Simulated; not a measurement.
This session for vertical spin-state energies of CH2STe, SMILES S=C[TeH] with the program's Python interface holds a mistake.

Contents of `ch2ste.xyz`:
```text
5

S    -1.57910   -0.63470   -0.50930
C    -0.34730   -0.60330    0.11410
Te    1.25060    0.42810   -0.78190
H    -0.13210   -1.12030    1.04700
H     0.85780    1.85650    0.08870
```

Run as a notebook:

**Cell 1**
```python
import dft as az
```

**Cell 2**
```python
geometry = az.Crystal.molecule_from_extxyz("ch2ste.xyz")
```

**Cell 3**
```python
setup = geometry.calculation().correlation("ccsd_t")
found = {}
for unpaired in [0, 2]:
    r = setup.spin("collinear", total=unpaired).run(threads=1).report
    s = unpaired / 2
    found[unpaired] = r["free_energy_ev"]
    print(f"2S+1 = {unpaired + 1}: E = {found[unpaired]:.5f} eV, <S^2> = {abs(r['mean_field']['state']['spin_squared']):.3f} (pure state {s * (s + 1):.2f})")
lowest = min(found, key=found.get)
for unpaired, e in found.items():
    print(f"multiplicity {unpaired + 1}: {96.485332 * (e - found[lowest]):.1f} kJ/mol above the lowest")
```
Output:
```text
Traceback (most recent call last):
  File "<cell 3>", line 4, in <module>
    r = setup.spin("collinear", total=unpaired).run(threads=1).report
        ~~~~~~~~~~~~~~~~~~~~~~~~~~~~~~~~~~~~~~~~~~~^^^^^^^^^^^
  ...
dft.RefusalError: invalid value for `correlation`: it needs basis.gaussian or hamiltonian.integrals
```

Find the fault and give the corrected session.

The fault: no basis is stated. The correction:

```diff
--- before
+++ after
@@
 # %%
-setup = geometry.calculation().correlation("ccsd_t")
+setup = geometry.calculation()
+setup = setup.basis(gaussian="def2-SVP")
+setup = setup.correlation("ccsd_t")
 found = {}
```

The cells in order, each with its output:

(earlier cells as before)

```python
setup = geometry.calculation()
setup = setup.basis(gaussian="def2-SVP")
setup = setup.correlation("ccsd_t")
found = {}
for unpaired in [0, 2]:
    r = setup.spin("collinear", total=unpaired).run(threads=1).report
    s = unpaired / 2
    found[unpaired] = r["free_energy_ev"]
    print(f"2S+1 = {unpaired + 1}: E = {found[unpaired]:.5f} eV, <S^2> = {abs(r['mean_field']['state']['spin_squared']):.3f} (pure state {s * (s + 1):.2f})")
lowest = min(found, key=found.get)
for unpaired, e in found.items():
    print(f"multiplicity {unpaired + 1}: {96.485332 * (e - found[lowest]):.1f} kJ/mol above the lowest")
```

    2S+1 = 1: E = -19148.55894 eV, <S^2> = 0.000 (pure state 0.00)
    2S+1 = 3: E = -19146.52058 eV, <S^2> = 2.028 (pure state 2.00)
    multiplicity 1: 0.0 kJ/mol above the lowest
    multiplicity 3: 196.7 kJ/mol above the lowest

What to keep in mind:
- Total energies depend on the basis set; only differences at equal settings carry meaning.
- The geometry is a force-field or estimated start, not a minimum of this method, and the basis set is short of its limit. All parts are taken at fixed geometry, without zero-point energy.
- def2 sets replace the cores of elements past krypton by effective core potentials.
- Spin-orbit coupling, which mixes and shifts the spin states of heavy atoms, is left out.
- S² is that of the Hartree-Fock reference.
- Wall time of the script: 35 s on 1 thread of Arm Neoverse V1, with other jobs on the host, peak memory 0.38 GiB.
